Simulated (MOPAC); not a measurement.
# CH8BGeNO (SMILES [BH2][GeH]([NH2])[O]C): PM6 (COSMO toluene, electric field (-0.2, 0.5, 1.5) V/angstrom)

Aim: the energy difference between two shapes of CH8BGeNO at PM6 (COSMO toluene, electric field (-0.2, 0.5, 1.5) V/angstrom), from 2 runs. 

Program for the calculation: MOPAC 23.2.5.

6 further runs of the same task are left out: 1 that didn't finish, 5 set aside as unsound or not needed.

### Step 1. The molecule

The species is CH8BGeNO (13 atoms), meant as a singlet with charge 0. As SMILES, `[BH2][GeH]([NH2])[O]C`. Geometry: a rough force-field guess. This is one conformer, not always the lowest.

Bond lengths: B1–Ge2 1.985 Å, Ge2–N3 1.834 Å, Ge2–O4 1.751 Å, O4–C5 1.398 Å, B1–H6 1.151 Å, B1–H7 1.222 Å, Ge2–H8 1.578 Å, N3–H9 1.016 Å, N3–H10 1.078 Å, C5–H11 1.094 Å, C5–H12 1.105 Å, C5–H13 1.054 Å. Some angles: B1–Ge2–N3 107.7°, B1–Ge2–O4 111.3°, N3–Ge2–O4 107.8°, Ge2–O4–C5 111.8°, B1–Ge2–H8 110.3°, N3–Ge2–H8 108.3°, O4–Ge2–H8 111.3°, Ge2–B1–H6 124.8°, Ge2–B1–H7 118.5°, Ge2–N3–H9 110.0°.

### Step 2. Energy and one-electron properties at PM6 (COSMO toluene, electric field (-0.2, 0.5, 1.5) V/angstrom)

ch8bgeno.mop reads:

```
FIELD=(-0.2,0.5,1.5) PL 1SCF ESP DAMP=0.2 ITRY=80 ++
EPS=2.37 DISP CAMP-KING PM6 AUX(PRECISION=6) T=10M THREADS=1
properties of CH8BGeNO

B     0.000000  0    0.000000  0    0.000000  0   0   0   0
Ge    1.984657  1    0.000000  0    0.000000  0   1   0   0
N     1.833665  1  107.699170  1    0.000000  0   2   1   0
O     1.751095  1  107.845270  1 -120.237870  1   2   3   1
C     1.397666  1  111.772930  1  -84.939000  1   4   2   3
H     1.150641  1  124.753720  1  120.661740  1   1   2   4
H     1.222074  1  116.659040  1 -175.764570  1   1   6   2
H     1.577865  1  111.278000  1   33.672360  1   2   4   5
H     1.015829  1  110.028510  1  -53.905170  1   3   2   8
H     1.077993  1  104.048080  1 -115.830060  1   3   9   2
H     1.094279  1  109.107980  1 -179.109560  1   5   4   2
H     1.104702  1  110.457090  1 -120.857240  1   5  11   4
H     1.054473  1  109.420790  1 -120.605070  1   5  11  12
```

Command:

```console
mopac ch8bgeno.mop
```

ch8bgeno.out:

```text
MOPAC v23.2.5
PM6 CALCULATION RESULTS
[...]
           Empirical Formula: C H8 N O B Ge  =    13 atoms
      MOLECULAR POINT GROUP   :   C1
[...]
     SCF FIELD WAS ACHIEVED
[...]
                              SUM =         99.83474 KCAL/MOL = FINAL HEAT OF FORMATION
          VAN DER WAALS AREA      =        136.74 SQUARE ANGSTROMS
          TOTAL ENERGY            =       -831.86975 EV
          ELECTRONIC ENERGY       =      -1896.32366 EV
          CORE-CORE REPULSION     =       1064.45391 EV
          DIELECTRIC ENERGY       =         -0.48846 EV
          COSMO AREA              =        136.74 SQUARE ANGSTROMS
          COSMO VOLUME            =        127.34 CUBIC ANGSTROMS
          IONIZATION POTENTIAL    =          9.033522 EV
          HOMO LUMO ENERGIES (EV) =         -9.034 -0.816
          NO. OF FILLED LEVELS    =         15
[...]
                             CARTESIAN COORDINATES
   1    B        0.000000000     0.000000000     0.000000000
   2   Ge        1.984657000     0.000000000     0.000000000
   3    N        2.542126477     1.746870091     0.000000000
   4    O        2.621190484    -0.766414679     1.440058111
   5    C        3.923731558    -1.234447138     1.245629165
   6    H       -0.655923026     0.944375198    -0.043533663
   7    H       -0.582307302    -1.073967958    -0.031239275
   8    H        2.531605668    -0.693858288    -1.307312430
   9    H        3.550627852     1.790227455    -0.113814208
  10    H        2.157952287     2.224750614    -0.886628054
  11    H        4.271586073    -1.717512386     2.163829432
  12    H        3.944156109    -1.947858982     0.402425223
  13    H        4.545109171    -0.411480737     1.025335103
[...]
              NET ATOMIC CHARGES AND DIPOLE CONTRIBUTIONS
  ATOM NO.   TYPE          CHARGE      No. of ELECS.   s-Pop       p-Pop
    1          B          -0.040738        3.0407     1.19632     1.84441
    2         Ge           0.588270        3.4117     1.18944     2.22230
    3          N          -0.840375        5.8404     1.65892     4.18145
    4          O          -0.729049        6.7290     1.77650     4.95255
    5          C          -0.150697        4.1507     1.07990     3.07080
    6          H           0.006090        0.9939     0.99391
    7          H           0.067027        0.9330     0.93297
    8          H           0.165198        0.8348     0.83480
    9          H           0.232686        0.7673     0.76731
   10          H           0.286368        0.7136     0.71363
   11          H           0.085591        0.9144     0.91441
   12          H           0.209489        0.7905     0.79051
[...]
 DIPOLE           X         Y         Z       TOTAL
 POINT-CHG.     0.414    -2.185    -6.454     6.826
 HYBRID         0.796     0.234    -0.511     0.974
 SUM            1.210    -1.951    -6.965     7.333
[...]
 *     Error and normal termination messages reported in this calculation     *
 *                                                                            *
[...]
 * JOB ENDED NORMALLY                                                         *
[...]
```

Wall time 0.1 s (1 thread of Arm Neoverse N1, shared host).

Atomic charges (e):

```csv
atom,program's own
B1,-0.041
Ge2,+0.588
N3,-0.840
O4,-0.729
C5,-0.151
H6,+0.006
H7,+0.067
H8,+0.165
H9,+0.233
H10,+0.286
H11,+0.086
H12,+0.209
H13,+0.120
```

### Step 3. The distorted shape

run.mop reads:

```
itry=80 damp=0.2 eps=2.37 1scf pl esp disp field=(-0.2,0.5,1.5) camp-king pm6 aux(precision=6) threads=1
CH8BGeNO, PM6

B     0.000000  0    0.000000  0    0.000000  0   0   0   0
Ge    1.915786  1    0.000000  0    0.000000  0   1   0   0
N     1.522284  1  113.864340  1    0.000000  0   2   1   0
O     1.780444  1  111.823610  1 -126.910300  1   2   3   1
C     1.412939  1  113.289360  1  -74.690500  1   4   2   3
H     1.276950  1  121.163510  1  -11.511800  1   1   2   3
H     1.300716  1  116.575590  1  168.649350  1   1   6   2
H     1.690850  1  104.302580  1 -114.469870  1   2   3   4
H     1.042320  1  118.635740  1  -47.485170  1   3   2   8
H     1.281053  1   95.955060  1 -120.180220  1   3   9   2
H     1.118151  1  115.076790  1 -178.475770  1   5   4   2
H     1.164757  1  102.611750  1 -119.899760  1   5  11   4
H     1.057252  1  102.624880  1 -112.218090  1   5  11  12
```

Command:

```console
mopac run.mop
```

run.out, shortened:

```text
MOPAC v23.2.5
PM6 CALCULATION RESULTS
[...]
           Empirical Formula: C H8 N O B Ge  =    13 atoms
      MOLECULAR POINT GROUP   :   C1
[...]
     SCF FIELD WAS ACHIEVED
[...]
                              SUM =        184.47278 KCAL/MOL = FINAL HEAT OF FORMATION
          VAN DER WAALS AREA      =        136.85 SQUARE ANGSTROMS
          TOTAL ENERGY            =       -828.19950 EV
          ELECTRONIC ENERGY       =      -1896.99650 EV
          CORE-CORE REPULSION     =       1068.79700 EV
          DIELECTRIC ENERGY       =         -0.55164 EV
          COSMO AREA              =        136.85 SQUARE ANGSTROMS
          COSMO VOLUME            =        127.32 CUBIC ANGSTROMS
          IONIZATION POTENTIAL    =          7.964518 EV
          HOMO LUMO ENERGIES (EV) =         -7.965 -0.641
          NO. OF FILLED LEVELS    =         15
[...]
                             CARTESIAN COORDINATES
   1    B        0.000000000     0.000000000     0.000000000
   2   Ge        1.915786000     0.000000000     0.000000000
[...]
              NET ATOMIC CHARGES AND DIPOLE CONTRIBUTIONS
  ATOM NO.   TYPE          CHARGE      No. of ELECS.   s-Pop       p-Pop
    1          B          -0.076709        3.0767     1.21757     1.85914
    2         Ge           0.607906        3.3921     1.10980     2.28230
    3          N          -0.895448        5.8954     1.62099     4.27445
    4          O          -0.728841        6.7288     1.79135     4.93749
    5          C          -0.184303        4.1843     1.07669     3.10761
    6          H          -0.023353        1.0234     1.02335
    7          H           0.081831        0.9182     0.91817
    8          H           0.163691        0.8363     0.83631
    9          H           0.258638        0.7414     0.74136
   10          H           0.363538        0.6365     0.63646
   11          H           0.093298        0.9067     0.90670
   12          H           0.227119        0.7729     0.77288
[...]
 DIPOLE           X         Y         Z       TOTAL
 POINT-CHG.     0.850    -0.418    -7.168     7.231
 HYBRID         0.741     0.430    -0.623     1.059
 SUM            1.592     0.012    -7.791     7.952
[...]
 * JOB ENDED NORMALLY                                                         *
[...]
```

Wall time 0.12 s (1 thread of Arm Neoverse N1, shared host).

Atomic charges (e):

```csv
atom,program's own
B1,-0.077
Ge2,+0.608
N3,-0.895
O4,-0.729
C5,-0.184
H6,-0.023
H7,+0.082
H8,+0.164
H9,+0.259
H10,+0.364
H11,+0.093
H12,+0.227
H13,+0.113
```

### Step 4. Outcome

At PM6 (COSMO toluene, electric field (-0.2, 0.5, 1.5) V/angstrom):

| quantity | value |
| --- | --- |
| first shape: total energy | -30.57065 Eh |
| first shape: dipole moment | 7.33 D |
| first shape: HOMO–LUMO gap | 8.22 eV |
| first shape: heat of formation | 99.8 kcal/mol |
| distorted shape: total energy | -30.43577 Eh |
| distorted shape: dipole moment | 7.95 D |
| distorted shape: HOMO–LUMO gap | 7.32 eV |
| distorted shape: heat of formation | 184.5 kcal/mol |
| energy change with the atoms displaced | 3.670 eV |

In words: With the atoms displaced the energy rises by 3.67 eV (354 kJ/mol). The first shape isn't relaxed at this level, so the change isn't measured from a minimum.
